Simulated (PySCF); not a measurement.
# Cf⁸⁸⁺, Cf⁸⁹⁺: ionisation energy in even-tempered 18s13p5d5f4g

Aim: the ionisation energy of californium from differences of total energies, at each level of theory, and how far each lands from the tabulated value where there is one.

Method: unrestricted determinants in a Gaussian basis, no spin-orbit coupling in the energies. Code: PySCF 2.14.0.

## 1. The system

- Element: californium (Z = 98)
- Basis: an even-tempered Gaussian basis (18 s from 80 bohr⁻², ratio 2.2; 13 p from 100 bohr⁻², ratio 2.2; 5 d from 400 bohr⁻², ratio 2.4; 5 f from 590 bohr⁻², ratio 2.4; 4 g from 890 bohr⁻², ratio 2.4)
- Hamiltonian: the spin-free X2C one-electron Hamiltonian (Gaussian nucleus)
- State 1: Cf⁸⁸⁺: [Ne], closed-shell 1S
- State 2: Cf⁸⁹⁺: [He] 2s2 2p5, 2P determinant
- Methods: UHF, LDA, PBE, PBE0, r2SCAN, B2PLYP, BLYP, MP2
- Core shells frozen in the correlated runs: all electrons: nothing (for Cf⁸⁸⁺)

The outer shells:

Cf88+ [Ne]
```
[He] core
2s [↑↓]
2p [↑↓][↑↓][↑↓]
```

Cf89+ [He] 2s2 2p5
```
[He] core
2s [↑↓]
2p [↑↓][↑↓][↑ ]
```

The runs were made by one driver on top of PySCF. The scripts below sum up each run's settings (the driver also hands on starting orbitals that pick excited configurations, and frozen orbitals as a list rather than a count), and the logs come from the driver's own runs. The driver starts from symmetry-adapted Hartree-Fock orbitals, holds the occupation by maximum overlap and uses a logarithmic radial grid for functionals, so a plain start would take other cycles.

The integrals over 153 functions and the set-up took 1.3 s of CPU time.

## 2. Cf⁸⁸⁺: the ladder of methods

UHF:

Contents of input.py:

```python
from pyscf import gto, scf, dft, mp, cc
mol = gto.M(atom="Cf 0 0 0", charge=88, spin=0, symmetry="D2h",
            basis=gto.etbs([(0, 18, 80, 2.2), (1, 13, 100, 2.2), (2, 5, 400, 2.4), (3, 5, 590, 2.4), (4, 4, 890, 2.4)]),
            nucmod="G")
mf = scf.UHF(mol).sfx2c1e()
mf.irrep_nelec = {'Ag': (2, 2), 'B1u': (1, 1), 'B2u': (1, 1), 'B3u': (1, 1)}
mf.kernel()
```

The program printed:

```text
damping factor = 0
level_shift factor = 0
DIIS = <class 'pyscf.scf.diis.CDIIS'>
diis_start_cycle = 1
diis_space = 10
diis_damp = 0
SCF conv_tol = 1e-09
SCF conv_tol_grad = None
number electrons alpha = 5  beta = 5
cycle= 1 E= -21019.9175718788  delta_E= 4e-11  |g|= 1.32e-07  |ddm|= 9.97e-09
converged SCF energy = -21019.9175718788  <S^2> = 1.7763568e-15  2S+1 = 1
```

CPU time 22 s on a shared host, the integrals not counted.

The occupied shells:

```csv
shell,electrons,mean orbital energy (eV),spread (eV),rms radius (bohr)
1s,2,-145488.8,0,0.0138
2s,2,-35263.4,0,0.0552
2p,6,-30563.8,0,0.0527
```

⟨S²⟩ = 0.000, ⟨L²⟩ = 0.00.

Spin-orbit constants on these orbitals (cm⁻¹; bare nucleus, screened nucleus, mean field): 2p 25170000, 24650000, 24550000.

The p, d and f levels are scalar averages; spin-orbit coupling splits them strongly at this Z.

LDA:

Changes to input.py:

```diff
@@ -4,3 +4,3 @@
             nucmod="G")
-mf = scf.UHF(mol).sfx2c1e()
+mf = dft.UKS(mol, xc="LDA,VWN").sfx2c1e()
 mf.irrep_nelec = {'Ag': (2, 2), 'B1u': (1, 1), 'B2u': (1, 1), 'B3u': (1, 1)}
```

The program printed:

```text
damping factor = 0
level_shift factor = 0
DIIS = <class 'pyscf.scf.diis.CDIIS'>
diis_start_cycle = 1
diis_space = 10
diis_damp = 0
SCF conv_tol = 1e-09
SCF conv_tol_grad = None
number electrons alpha = 5  beta = 5
XC functionals = LDA,VWN
    P. A. M. Dirac.,  Math. Proc. Cambridge Philos. Soc. 26, 376 (1930)
    F. Bloch.,  Z. Phys. 57, 545 (1929)
    S. H. Vosko, L. Wilk, and M. Nusair.,  Can. J. Phys. 58, 1200 (1980)
cycle= 1 E= -21005.831975218  delta_E= -0.0217  |g|= 0.0913  |ddm|= 0.00597
cycle= 2 E= -21005.8319790602  delta_E= -3.84e-06  |g|= 0.00344  |ddm|= 7.67e-05
cycle= 3 E= -21005.8319790684  delta_E= -8.26e-09  |g|= 3.88e-05  |ddm|= 3.27e-06
cycle= 4 E= -21005.8319790684  delta_E= 3.64e-12  |g|= 7.62e-08  |ddm|= 3.99e-08
converged SCF energy = -21005.8319790684  <S^2> = -8.8817842e-16  2S+1 = 1
```

It used 0.62 s of CPU time after the integrals (shared host).

PBE:

Changes to input.py:

```diff
@@ -4,3 +4,3 @@
             nucmod="G")
-mf = dft.UKS(mol, xc="LDA,VWN").sfx2c1e()
+mf = dft.UKS(mol, xc="PBE").sfx2c1e()
 mf.irrep_nelec = {'Ag': (2, 2), 'B1u': (1, 1), 'B2u': (1, 1), 'B3u': (1, 1)}
```

The program printed:

```text
damping factor = 0
level_shift factor = 0
DIIS = <class 'pyscf.scf.diis.CDIIS'>
diis_start_cycle = 1
diis_space = 10
diis_damp = 0
SCF conv_tol = 1e-09
SCF conv_tol_grad = None
number electrons alpha = 5  beta = 5
XC functionals = PBE
    J. P. Perdew, K. Burke, and M. Ernzerhof.,  Phys. Rev. Lett. 77, 3865 (1996)
    J. P. Perdew, K. Burke, and M. Ernzerhof.,  Phys. Rev. Lett. 78, 1396 (1997)
    J. P. Perdew, K. Burke, and M. Ernzerhof.,  Phys. Rev. Lett. 77, 3865 (1996)
    J. P. Perdew, K. Burke, and M. Ernzerhof.,  Phys. Rev. Lett. 78, 1396 (1997)
cycle= 1 E= -21023.8905191684  delta_E= -0.0259  |g|= 0.0526  |ddm|= 0.00461
cycle= 2 E= -21023.8905194898  delta_E= -3.21e-07  |g|= 0.000613  |ddm|= 2.08e-05
cycle= 3 E= -21023.8905194899  delta_E= -5.46e-11  |g|= 6.1e-06  |ddm|= 1.75e-07
converged SCF energy = -21023.8905194899  <S^2> = -5.3290705e-15  2S+1 = 1
```

It used 0.57 s of CPU time after the integrals (shared host).

PBE0:

Changes to input.py:

```diff
@@ -4,3 +4,3 @@
             nucmod="G")
-mf = dft.UKS(mol, xc="PBE").sfx2c1e()
+mf = dft.UKS(mol, xc="PBE0").sfx2c1e()
 mf.irrep_nelec = {'Ag': (2, 2), 'B1u': (1, 1), 'B2u': (1, 1), 'B3u': (1, 1)}
```

The program printed:

```text
damping factor = 0
level_shift factor = 0
DIIS = <class 'pyscf.scf.diis.CDIIS'>
diis_start_cycle = 1
diis_space = 10
diis_damp = 0
SCF conv_tol = 1e-09
SCF conv_tol_grad = None
number electrons alpha = 5  beta = 5
XC functionals = PBE0
    C. Adamo and V. Barone.,  J. Chem. Phys. 110, 6158 (1999)
    M. Ernzerhof and G. E. Scuseria.,  J. Chem. Phys. 110, 5029 (1999)
cycle= 1 E= -21022.9983447081  delta_E= -0.0145  |g|= 0.0345  |ddm|= 0.00342
cycle= 2 E= -21022.9983448591  delta_E= -1.51e-07  |g|= 0.000358  |ddm|= 1.08e-05
cycle= 3 E= -21022.9983448592  delta_E= -2.91e-11  |g|= 5.4e-06  |ddm|= 1.32e-07
converged SCF energy = -21022.9983448592  <S^2> = -1.7763568e-15  2S+1 = 1
```

It used 2.1 s of CPU time after the integrals (shared host).

r2SCAN:

Changes to input.py:

```diff
@@ -4,3 +4,3 @@
             nucmod="G")
-mf = dft.UKS(mol, xc="PBE0").sfx2c1e()
+mf = dft.UKS(mol, xc="R2SCAN").sfx2c1e()
 mf.irrep_nelec = {'Ag': (2, 2), 'B1u': (1, 1), 'B2u': (1, 1), 'B3u': (1, 1)}
```

The program printed:

```text
damping factor = 0
level_shift factor = 0
DIIS = <class 'pyscf.scf.diis.CDIIS'>
diis_start_cycle = 1
diis_space = 10
diis_damp = 0
SCF conv_tol = 1e-09
SCF conv_tol_grad = None
number electrons alpha = 5  beta = 5
XC functionals = R2SCAN
    J. W. Furness, A. D. Kaplan, J. Ning, J. P. Perdew, and J. Sun.,  J. Phys. Chem. Lett. 11, 8208-8215 (2020)
    J. W. Furness, A. D. Kaplan, J. Ning, J. P. Perdew, and J. Sun.,  J. Phys. Chem. Lett. 11, 9248-9248 (2020)
    J. W. Furness, A. D. Kaplan, J. Ning, J. P. Perdew, and J. Sun.,  J. Phys. Chem. Lett. 11, 8208-8215 (2020)
    J. W. Furness, A. D. Kaplan, J. Ning, J. P. Perdew, and J. Sun.,  J. Phys. Chem. Lett. 11, 9248-9248 (2020)
cycle= 1 E= -21023.5649732898  delta_E= -0.0122  |g|= 0.0425  |ddm|= 0.00307
cycle= 2 E= -21023.5649735746  delta_E= -2.85e-07  |g|= 0.000799  |ddm|= 1.96e-05
cycle= 3 E= -21023.564973575  delta_E= -3.53e-10  |g|= 2.13e-05  |ddm|= 6.3e-07
converged SCF energy = -21023.564973575  <S^2> = -1.7763568e-15  2S+1 = 1
```

It used 1.1 s of CPU time after the integrals (shared host).

B2PLYP:

Changes to input.py:

```diff
@@ -4,3 +4,3 @@
             nucmod="G")
-mf = dft.UKS(mol, xc="R2SCAN").sfx2c1e()
+mf = dft.UKS(mol, xc="0.53*HF + 0.47*B88, 0.73*LYP").sfx2c1e()
 mf.irrep_nelec = {'Ag': (2, 2), 'B1u': (1, 1), 'B2u': (1, 1), 'B3u': (1, 1)}
```

The program printed:

```text
damping factor = 0
level_shift factor = 0
DIIS = <class 'pyscf.scf.diis.CDIIS'>
diis_start_cycle = 1
diis_space = 10
diis_damp = 0
SCF conv_tol = 1e-09
SCF conv_tol_grad = None
number electrons alpha = 5  beta = 5
XC functionals = 0.53*HF + 0.47*B88, 0.73*LYP
    A. D. Becke.,  Phys. Rev. A 38, 3098 (1988)
    C. Lee, W. Yang, and R. G. Parr.,  Phys. Rev. B 37, 785 (1988)
    B. Miehlich, A. Savin, H. Stoll, and H. Preuss.,  Chem. Phys. Lett. 157, 200 (1989)
cycle= 1 E= -21022.6188212528  delta_E= -0.00586  |g|= 0.0233  |ddm|= 0.0019
cycle= 2 E= -21022.6188213569  delta_E= -1.04e-07  |g|= 0.000311  |ddm|= 1.36e-05
cycle= 3 E= -21022.618821357  delta_E= -4.37e-11  |g|= 7.52e-06  |ddm|= 2.05e-07
converged SCF energy = -21022.618821357  <S^2> = -1.7763568e-15  2S+1 = 1
```

It used 4.3 s of CPU time after the integrals (shared host).

Script and log cover the SCF part. The PT2 part, added by the driver, -0.55677 hartree before scaling by 0.27, brings the total to -21022.769148 hartree.

BLYP:

Changes to input.py:

```diff
@@ -4,3 +4,3 @@
             nucmod="G")
-mf = dft.UKS(mol, xc="0.53*HF + 0.47*B88, 0.73*LYP").sfx2c1e()
+mf = dft.UKS(mol, xc="BLYP").sfx2c1e()
 mf.irrep_nelec = {'Ag': (2, 2), 'B1u': (1, 1), 'B2u': (1, 1), 'B3u': (1, 1)}
```

The program printed:

```text
damping factor = 0
level_shift factor = 0
DIIS = <class 'pyscf.scf.diis.CDIIS'>
diis_start_cycle = 1
diis_space = 10
diis_damp = 0
SCF conv_tol = 1e-09
SCF conv_tol_grad = None
number electrons alpha = 5  beta = 5
XC functionals = BLYP
    A. D. Becke.,  Phys. Rev. A 38, 3098 (1988)
    C. Lee, W. Yang, and R. G. Parr.,  Phys. Rev. B 37, 785 (1988)
    B. Miehlich, A. Savin, H. Stoll, and H. Preuss.,  Chem. Phys. Lett. 157, 200 (1989)
cycle= 1 E= -21025.3992042804  delta_E= -0.0265  |g|= 0.0571  |ddm|= 0.00411
cycle= 2 E= -21025.3992047729  delta_E= -4.92e-07  |g|= 0.00104  |ddm|= 2.14e-05
cycle= 3 E= -21025.3992047733  delta_E= -4.15e-10  |g|= 2.1e-05  |ddm|= 6.9e-07
converged SCF energy = -21025.3992047733  <S^2> = -1.7763568e-15  2S+1 = 1
```

It used 0.58 s of CPU time after the integrals (shared host).

MP2 (all electrons):

Changes to input.py:

```diff
@@ -4,4 +4,5 @@
             nucmod="G")
-mf = dft.UKS(mol, xc="BLYP").sfx2c1e()
+mf = scf.UHF(mol).sfx2c1e()
 mf.irrep_nelec = {'Ag': (2, 2), 'B1u': (1, 1), 'B2u': (1, 1), 'B3u': (1, 1)}
 mf.kernel()
+mp.UMP2(mf, frozen=[[145, 146, 147, 148, 149, 150, 151, 152], [145, 146, 147, 148, 149, 150, 151, 152]]).kernel()
```

This step left no log, only its results.

CPU time 2.2 s on a shared host, the integrals not counted.

With 10 electrons correlated, the MP2 correlation energy is -0.55346 hartree (-0.12096 same spin, -0.43250 opposite spin); the SCS form gives -0.55932. Largest pairs of shells: 2p-2p -0.2650, 2s-2p -0.1001, 1s-1s -0.0852, 1s-2p -0.0550, 1s-2s -0.0302.

At this charge the one-electron X2C treatment keeps the bare 1/r₁₂, with no two-electron picture change or Breit term, which inflates the 1s pair energies well beyond their four-component values.

Radial density 4πr²ρ of Cf⁸⁸⁺ at UHF, without picture-change correction:

```
r (bohr)   density
0.000296      14.0
0.000498      25.0
0.000838      42.7
 0.00141      69.5
 0.00237       105
 0.00399       139
 0.00670       151
  0.0113       127
  0.0190       111
  0.0319       151
  0.0537       124
  0.0903      24.3
   0.152     0.435
   0.255  0.000181
```

(Part 1 of 2 ends here.)
